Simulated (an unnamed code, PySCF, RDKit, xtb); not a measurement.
# C2H6OSn: a search for the lowest isomer, part 2 of 2

Only the formula C2H6OSn is given. Aim: find the structure of lowest free energy at 298.15 K, then its properties.

xtb, the unnamed code and PySCF; isolated molecules.

## Step 11: c653a at MP2/def2-TZVPP

Contents of input.yaml:

```yaml
basis:
  gaussian:
    orbitals: def2-TZVPP
crystal:
  periodic: [false, false, false]
  atoms:
    - {symbol: C, position_ang: [2.018046, 1.215018, -0.425875]}
    - {symbol: C, position_ang: [0.777623, 2.081140, -0.281145]}
    - {symbol: O, position_ang: [-0.361430, -0.842944, -0.230618]}
    - {symbol: Sn, position_ang: [-1.159378, 0.990089, -0.105575]}
    - {symbol: H, position_ang: [2.155313, 0.545702, 0.440371]}
    - {symbol: H, position_ang: [1.972134, 0.578178, -1.325672]}
    - {symbol: H, position_ang: [2.944039, 1.809128, -0.511101]}
    - {symbol: H, position_ang: [0.846118, 2.734867, 0.608127]}
    - {symbol: H, position_ang: [0.667336, 2.770682, -1.138646]}
    - {symbol: H, position_ang: [0.598957, -0.843949, -0.329909]}
correlation:
  method: mp2
  frozen_orbitals: {H: 0, O: 1, Sn: 4, C: 1}
```

Started as:

```
$ dft run input.yaml --threads 2 --pin off --max-ram 4350MiB --events-out events.jsonl --progress --plain --runs-dir runs
```

What it wrote, cut to the lines that bear on the results:

```text
Warning: RAYON_NUM_THREADS=2 ignored (pool sized by the plan → 2); use --threads N
Functional definition: HF
  name "HF"
[...]
1514 factors; integrals over basis functions are off by at most 9.1e-4 eV
[...]
mean field -10000.58165572 eV, -367.5145972100 hartree, gradient 2.5e-6 eV, S^2 0.000000; 0 other end points of the search recorded, 0 dependent functions left out
7 core orbitals not correlated: weight in the atoms' cores, before any rotation towards them, 1.000 or more for the frozen orbitals, at most 0.000 for the correlated occupied ones
reference -10000.58165572 eV, -367.5145972100 hartree; 17, 17 occupied and 203, 203 virtual orbitals, 1514 factors
second order -24.92854157 eV of doubles, -0.00000000 eV of singles
Total energy: -10025.51019729 eV, -368.4307042155 hartree
```

Wall time 5.7 s (2 threads of Arm Neoverse V1, shared host).

## Step 12: c653b at CCSD(T)/def2-SVP

Contents of input.yaml:

```yaml
crystal:
  periodic: [false, false, false]
  atoms:
    - {symbol: C, position_ang: [-1.784349, 0.557531, 0.211618]}
    - {symbol: C, position_ang: [-0.809827, -0.115770, 1.167268]}
    - {symbol: O, position_ang: [1.944147, -0.728904, 2.427824]}
    - {symbol: Sn, position_ang: [1.323085, 0.477956, 0.952287]}
    - {symbol: H, position_ang: [-1.535833, 0.349547, -0.842389]}
    - {symbol: H, position_ang: [-2.825461, 0.225303, 0.363798]}
    - {symbol: H, position_ang: [-1.781239, 1.654177, 0.326960]}
    - {symbol: H, position_ang: [-0.835481, -1.216132, 1.056343]}
    - {symbol: H, position_ang: [-1.079930, 0.083545, 2.221320]}
    - {symbol: H, position_ang: [1.228694, -1.230959, 2.837585]}
basis:
  gaussian: {orbitals: def2-SVP}
correlation: {method: ccsd_t, frozen_orbitals: {H: 0, O: 1, Sn: 4, C: 1}}
```

Started as:

```
$ dft run input.yaml --threads 2 --pin off --max-ram 4350MiB --events-out events.jsonl --progress --plain --runs-dir runs
```

What it wrote, cut to the lines that bear on the results:

```text
Warning: RAYON_NUM_THREADS=2 ignored (pool sized by the plan → 2); use --threads N
Functional definition: HF
  name "HF"
[...]
1081 factors; integrals over basis functions are off by at most 1.1e-3 eV
[...]
mean field -9995.28492474 eV, -367.3199459367 hartree, gradient 5.2e-6 eV, S^2 0.000000; 0 other end points of the search recorded, 0 dependent functions left out
7 core orbitals not correlated: weight in the atoms' cores, before any rotation towards them, 1.000 or more for the frozen orbitals, at most 0.000 for the correlated occupied ones
reference -9995.28492474 eV, -367.3199459367 hartree; 17, 17 occupied and 74, 74 virtual orbitals, 1081 factors
second order -15.72807561 eV of doubles, -0.00000000 eV of singles
cycle   1  -16.31713535 eV  change   -5.9e-1 eV  update   1.1e-1
[...]
cycle  10  -16.91263643 eV  change   -6.1e-7 eV  update   2.7e-5
perturbative correction -0.49802676 eV, -0.0183021459 hartree
Total energy: -10012.69558792 eV, -367.9597760074 hartree
```

Run time: 11 s. Hardware: 2 threads of Arm Neoverse V1, shared host.

## Step 13: Putting it together

Energies in kcal/mol from c653b; G adds the thermal terms to the CCSD(T)/def2-SVP + MP2/def2-TZVPP - MP2/def2-SVP energy. The columns left of the relaxed level are at the tight-binding geometries.

| label | SMILES | spin | GFN2-xTB | HF/STO-3G | r2SCAN-D4/def2-SVP | PBE0-D3(BJ)/def2-SVP | HF/def2-SVP | MP2/def2-SVP | CCSD(T)/def2-SVP + MP2/def2-TZVPP - MP2/def2-SVP | G | share at equilibrium | T1 |
| --- | --- | --- | --- | --- | --- | --- | --- | --- | --- | --- | --- | --- |
| c653b | C[CH2][Sn][OH] | singlet | 0.0 | 0.0 | 0.0 | 0.0 | 0.0 | 0.0 | 0.0 | 0.0 | 67.2 % | 0.015 |
| c653a | C[CH2][Sn][OH] | singlet | 0.0 | -0.2 | -1.3 | -1.1 | 0.2 | -0.8 | -0.3 | 0.4 | 32.8 % | 0.015 |
| c284b | C[O][Sn][CH3] | singlet | 7.1 | -1.0 | 8.1 | 7.1 | 5.7 | 9.1 | 10.0 | 9.3 | < 0.1 % | 0.016 |

Lowest found: c653b, `C[CH2][Sn][OH]`, a singlet of point group Cs. Bond lengths: C1–C2 1.522 Å, C2–Sn4 2.224 Å, O3–Sn4 2.005 Å, C1–H5 1.103 Å, C1–H6 1.103 Å, C1–H7 1.103 Å, C2–H8 1.106 Å, C2–H9 1.106 Å, O3–H10 0.965 Å. Some angles: C1–C2–Sn4 115.8°, C2–Sn4–O3 93.7°, C1–C2–H8 111.2°, C1–C2–H9 111.2°, Sn4–C2–H8 106.1°, Sn4–C2–H9 106.1°, C2–C1–H5 111.9°, C2–C1–H6 112.6°, C2–C1–H7 111.9°, Sn4–O3–H10 113.3°.

```xyz
10

C    -1.7843    0.5575    0.2116
C    -0.8098   -0.1158    1.1673
O     1.9441   -0.7289    2.4278
Sn    1.3231    0.4780    0.9523
H    -1.5358    0.3495   -0.8424
H    -2.8255    0.2253    0.3638
H    -1.7812    1.6542    0.3270
H    -0.8355   -1.2161    1.0563
H    -1.0799    0.0835    2.2213
H     1.2287   -1.2310    2.8376
```

## Step 14: Density, orbitals and dipole (PBE0/def2-TZVPD)

input.yaml, as its differences from that of step 12:

```diff
@@ -14,3 +14,6 @@
 basis:
-  gaussian: {orbitals: def2-SVP}
-correlation: {method: ccsd_t, frozen_orbitals: {H: 0, O: 1, Sn: 4, C: 1}}
+  gaussian:
+    orbitals: def2-TZVPD
+hamiltonian:
+  xc: {name: PBE0}
+output: {forces: true, orbitals: {seedname: orbitals}}
```

Started as:

```
$ dft run input.yaml --threads 2 --pin off --max-ram 4350MiB --events-out events.jsonl --progress --plain --runs-dir runs
```

What it wrote, cut to the lines that bear on the results:

```text
Warning: RAYON_NUM_THREADS=2 ignored (pool sized by the plan → 2); use --threads N
Functional definition: PBE0
  name "PBE0"
[...]
1326 factors; their error is unknown
[...]
mean field -10047.86769596 eV, -369.2523271373 hartree, gradient 4.4e-5 eV, S^2 0.000000; 0 other end points of the search recorded, 0 dependent functions left out
[...]
reference -10047.86773805 eV, -369.2523286838 hartree; 24, 24 occupied and 200, 200 virtual orbitals, 1326 factors
[...]
Atom 5 at    -2.825461     0.225303     0.363798 Å, force     0.255810     0.075960    -0.031105 eV/Å
Atom 6 at    -1.781239     1.654177     0.326960 Å, force     0.003224    -0.270306    -0.022817 eV/Å
Atom 7 at    -0.835481    -1.216132     1.056343 Å, force     0.012436     0.275829     0.005334 eV/Å
Atom 8 at    -1.079930     0.083545     2.221320 Å, force     0.069302    -0.026661    -0.265298 eV/Å
Atom 9 at     1.228694    -1.230959     2.837585 Å, force     0.142146     0.091133    -0.071787 eV/Å
Dipole moment:    -0.365187     0.091907    -0.178963 e Å
```

Wall time 7.5 s (2 threads of Arm Neoverse V1, shared host); peak memory 0.58 GiB.

## Step 15: Frequencies after a tight-binding relaxation (GFN2-xTB)

Contents of start.xyz:

```xyz
10
c653b
C     -1.784349     0.557531     0.211618
C     -0.809827    -0.115770     1.167268
O      1.944147    -0.728904     2.427824
Sn     1.323085     0.477956     0.952287
H     -1.535833     0.349547    -0.842389
H     -2.825461     0.225303     0.363798
H     -1.781239     1.654177     0.326960
H     -0.835481    -1.216132     1.056343
H     -1.079930     0.083545     2.221320
H      1.228694    -1.230959     2.837585
```

Started as:

```
$ xtb start.xyz --gfn 2 --ohess tight
```

What it wrote, cut to the lines that bear on the results:

```text
[...]
         ::                     SUMMARY                     ::
         :::::::::::::::::::::::::::::::::::::::::::::::::::::
         :: total energy             -13.524462155863 Eh    ::
         :: gradient norm              0.000152470162 Eh/a0 ::
         :: HOMO-LUMO gap              2.912155674462 eV    ::
         ::.................................................::
         :: SCC energy               -13.640088478853 Eh    ::
         :: -> isotropic ES            0.031554981856 Eh    ::
         :: -> anisotropic ES          0.004536631253 Eh    ::
         :: -> anisotropic XC          0.002611471957 Eh    ::
         :: -> dispersion             -0.005191876738 Eh    ::
         :: repulsion energy           0.115626322990 Eh    ::
         :: add. restraining           0.000000000000 Eh    ::
         :: total charge              -0.000000000000 e     ::
         :::::::::::::::::::::::::::::::::::::::::::::::::::::
[...]
          | TOTAL ENERGY              -13.524462155863 Eh   |
          | TOTAL ENTHALPY            -13.442385429769 Eh   |
          | TOTAL FREE ENERGY         -13.482241455576 Eh   |
          | GRADIENT NORM               0.000152447436 Eh/α |
[...]
```

## Step 16: Electronic excitations (TD-CAM-B3LYP/def2-SVPD)

An in-house driver calls PySCF's response routines at TD-CAM-B3LYP/def2-SVPD; it has no typed input.

What it wrote:

```text
coarse grid: 38400 points
cycle   1  E = -366.3302872201  dE = -2.046e+01  |g| = 2.875e+00  |ddm| = 1.164e+01
cycle   2  E = -290.3535721981  dE =  7.598e+01  |g| = 1.214e+01  |ddm| = 7.873e+01
cycle   3  E = -369.0478647700  dE = -7.869e+01  |g| = 5.680e-01  |ddm| = 7.883e+01
cycle   4  E = -369.1140191237  dE = -6.615e-02  |g| = 4.226e-01  |ddm| = 1.316e+00
cycle   5  E = -369.1561287999  dE = -4.211e-02  |g| = 1.019e-01  |ddm| = 5.308e-01
cycle   6  E = -369.1582511505  dE = -2.122e-03  |g| = 4.708e-02  |ddm| = 1.565e-01
cycle   7  E = -369.1587146914  dE = -4.635e-04  |g| = 1.778e-02  |ddm| = 6.730e-02
cycle   8  E = -369.1587926361  dE = -7.794e-05  |g| = 3.419e-03  |ddm| = 2.397e-02
cycle   9  E = -369.1587963649  dE = -3.729e-06  |g| = 1.299e-03  |ddm| = 6.986e-03
final grid: 79904 points
cycle  10  E = -369.1587895603  dE = -4.570e-07  |g| = 1.169e-03  |ddm| = 4.904e-03
cycle  11  E = -369.1587895608  dE = -4.550e-10  |g| = 1.255e-03  |ddm| = 3.080e-03
cycle  12  E = -369.1587899414  dE = -3.806e-07  |g| = 1.928e-04  |ddm| = 1.472e-03
cycle  13  E = -369.1587899504  dE = -8.968e-09  |g| = 5.541e-05  |ddm| = 2.644e-04
cycle  14  E = -369.1587899529  dE = -2.475e-09  |g| = 3.429e-05  |ddm| = 1.785e-04
cycle  15  E = -369.1587899533  dE = -4.147e-10  |g| = 5.802e-06  |ddm| = 8.298e-05
converged SCF energy = -369.1587899533

Static polarisability (au): isotropic 73.836, principal 59.514 72.752 89.242

Singlet excitations
state   eV       nm        f      main configurations
  1   2.8663    432.6   0.02198   H->L 0.99
  2   5.0113    247.4   0.02389   H-1->L 0.97
  3   5.1261    241.9   0.06959   H->L+1 0.94
  4   5.6968    217.6   0.02718   H-2->L 0.89
  5   5.9077    209.9   0.03762   H->L+2 0.91
  6   6.5413    189.5   0.50536   H->L+3 0.93
  7   7.0193    176.6   0.04048   H-3->L 0.92
  8   7.1256    174.0   0.00337   H->L+4 0.55, H->L+5 0.41

Triplet excitations (Tamm-Dancoff, eV): 2.0836 4.3554 4.4713
```

The roots found:

| excited state | energy (eV) | strength |
| --- | --- | --- |
| 1 | 2.866 | 0.0220 |
| 2 | 5.011 | 0.0239 |
| 3 | 5.126 | 0.0696 |
| 4 | 5.697 | 0.0272 |
| 5 | 5.908 | 0.0376 |
| 6 | 6.541 | 0.5054 |
| 7 | 7.019 | 0.0405 |
| 8 | 7.126 | 0.0034 |

## Step 17: The cation at the same geometry (PBE0/def2-TZVPD)

input.yaml, as its differences from that of step 14:

```diff
@@ -14,6 +14,5 @@
 basis:
-  gaussian:
-    orbitals: def2-TZVPD
-hamiltonian:
-  xc: {name: PBE0}
-output: {forces: true, orbitals: {seedname: orbitals}}
+  gaussian: {orbitals: def2-TZVPD}
+hamiltonian: {xc: {name: PBE0}}
+magnetization: {spin_polarized: true, initial_magnetization: 1}
+total_charge: 1
```

Started as:

```
$ dft run input.yaml --threads 2 --pin off --max-ram 4350MiB --events-out events.jsonl --progress --plain --runs-dir runs
```

What it wrote, cut to the lines that bear on the results:

```text
Warning: RAYON_NUM_THREADS=2 ignored (pool sized by the plan → 2); use --threads N
Functional definition: PBE0
  name "PBE0"
[...]
1326 factors; their error is unknown
[...]
mean field -10039.63242342 eV, -368.9496864535 hartree, gradient 5.8e-5 eV, S^2 0.760600; 0 other end points of the search recorded, 0 dependent functions left out
reference -10039.63246385 eV, -368.9496879393 hartree; 24, 23 occupied and 200, 201 virtual orbitals, 1326 factors
Total energy: -10039.63246385 eV, -368.9496879393 hartree
```

Run time: 10 s. Hardware: 2 threads of Arm Neoverse V1, shared host; peak memory 0.71 GiB.

Difference from the parent: 8.24 eV.

## Step 18: The anion at the same geometry (PBE0/def2-TZVPD)

Contents of input.yaml:

```yaml
crystal:
  periodic: [false, false, false]
  atoms:
    - symbol: C
      position_ang: [-1.784349, 0.557531, 0.211618]
    - symbol: C
      position_ang: [-0.809827, -0.115770, 1.167268]
    - symbol: O
      position_ang: [1.944147, -0.728904, 2.427824]
    - symbol: Sn
      position_ang: [1.323085, 0.477956, 0.952287]
    - symbol: H
      position_ang: [-1.535833, 0.349547, -0.842389]
    - symbol: H
      position_ang: [-2.825461, 0.225303, 0.363798]
    - symbol: H
      position_ang: [-1.781239, 1.654177, 0.326960]
    - symbol: H
      position_ang: [-0.835481, -1.216132, 1.056343]
    - symbol: H
      position_ang: [-1.079930, 0.083545, 2.221320]
    - symbol: H
      position_ang: [1.228694, -1.230959, 2.837585]
basis:
  gaussian: {orbitals: def2-TZVPD}
total_charge: -1
magnetization: {spin_polarized: true, initial_magnetization: 1}
hamiltonian: {xc: {name: PBE0}}
scf: {lower_state_search: "off"}
```

Started as:

```
$ dft run input.yaml --threads 2 --pin off --max-ram 4350MiB --events-out events.jsonl --progress --plain --runs-dir runs
```

What it wrote, cut to the lines that bear on the results:

```text
Warning: RAYON_NUM_THREADS=2 ignored (pool sized by the plan → 2); use --threads N
Functional definition: PBE0
  name "PBE0"
[...]
1326 factors; their error is unknown
[...]
mean field -10048.42307597 eV, -369.2727369760 hartree, gradient 2.6e-6 eV, S^2 0.755543; 0 other end points of the search recorded, 0 dependent functions left out
reference -10048.42311606 eV, -369.2727384495 hartree; 25, 24 occupied and 199, 200 virtual orbitals, 1326 factors
Total energy: -10048.42311606 eV, -369.2727384495 hartree
Checks for a lower state left out: stability, starts, cluster_reference, orbital_swaps, neighbouring_geometries, increment
```

Run time: 7.8 s. Hardware: 2 threads of Arm Neoverse V1, shared host; peak memory 0.66 GiB.

Parent less the species with the added electron: 0.56 eV.

## Step 19: The triplet at the same geometry (PBE0/def2-TZVPD)

Contents of input.yaml:

```yaml
crystal:
  periodic: [false, false, false]
  atoms:
    - {symbol: C, position_ang: [-1.784349, 0.557531, 0.211618]}
    - {symbol: C, position_ang: [-0.809827, -0.115770, 1.167268]}
    - {symbol: O, position_ang: [1.944147, -0.728904, 2.427824]}
    - {symbol: Sn, position_ang: [1.323085, 0.477956, 0.952287]}
    - {symbol: H, position_ang: [-1.535833, 0.349547, -0.842389]}
    - {symbol: H, position_ang: [-2.825461, 0.225303, 0.363798]}
    - {symbol: H, position_ang: [-1.781239, 1.654177, 0.326960]}
    - {symbol: H, position_ang: [-0.835481, -1.216132, 1.056343]}
    - {symbol: H, position_ang: [-1.079930, 0.083545, 2.221320]}
    - {symbol: H, position_ang: [1.228694, -1.230959, 2.837585]}
basis:
  gaussian:
    orbitals: def2-TZVPD
total_charge: 0
magnetization:
  spin_polarized: true
  initial_magnetization: 2
hamiltonian:
  xc: pbe0
```

Started as:

```
$ dft run input.yaml --threads 2 --pin off --max-ram 4350MiB --events-out events.jsonl --progress --plain --runs-dir runs
```

What it wrote, cut to the lines that bear on the results:

```text
Warning: RAYON_NUM_THREADS=2 ignored (pool sized by the plan → 2); use --threads N
Functional definition: PBE0
  name "PBE0"
[...]
1326 factors; their error is unknown
[...]
mean field -10045.75950968 eV, -369.1748527204 hartree, gradient 3.4e-5 eV, S^2 2.007728; 0 other end points of the search recorded, 0 dependent functions left out
reference -10045.75955315 eV, -369.1748543178 hartree; 25, 23 occupied and 199, 201 virtual orbitals, 1326 factors
Total energy: -10045.75955315 eV, -369.1748543178 hartree
```

Wall time 11 s (2 threads of Arm Neoverse V1, shared host); peak memory 0.71 GiB.

It lies 2.11 eV above the singlet.

## Step 20: What came out

This closing draws on all 2 parts.

| quantity | value |
| --- | --- |
| lowest structure found | C[CH2][Sn][OH], singlet, Cs |
| next finalist | C[CH2][Sn][OH], singlet, 0.4 kcal/mol higher in G |
| share at equilibrium, among the finalists | 67.2 % |
| funnel | 162 starts, 119 minima at GFN2-xTB, 11 screening runs, 2 rescued, 5 relaxed, 3 ranked |
| harmonic wavenumbers, lowest and highest (PBE0-D3(BJ)/def2-SVP) | 40 and 3870 cm⁻¹ |
| rotational constants, same geometry | 0.2718, 0.07832, 0.06221 cm⁻¹ |
| dipole moment (PBE0/def2-TZVPD) | 2.00 D |
| HOMO energy (PBE0/def2-TZVPD) | -6.30 eV |
| LUMO energy (PBE0/def2-TZVPD) | -2.22 eV |
| HOMO–LUMO gap (PBE0/def2-TZVPD) | 4.08 eV |
| lowest excitation (TD-CAM-B3LYP/def2-SVPD) | 2.87 eV (f = 0.022) |
| strongest of the states computed, same level | 6.54 eV (f = 0.505) |
| lowest triplet excitation, same level, Tamm-Dancoff | 2.08 eV |
| vertical ionisation energy | 8.24 eV |
| vertical electron affinity | 0.56 eV |
| vertical triplet less singlet | +2.11 eV |

**Reading.** The search ends on `C[CH2][Sn][OH]`. The next finalist is drawn with the same bonds. At 0.4 kcal/mol the two aren't resolved. Spin-orbit coupling, which matters for elements this heavy, is left out. One minimum inside the window was never screened. Lowest found is not proven lowest: the search is finite, and each finalist counts with one conformer. Patterns outside the rules of the enumeration were met only by chance.
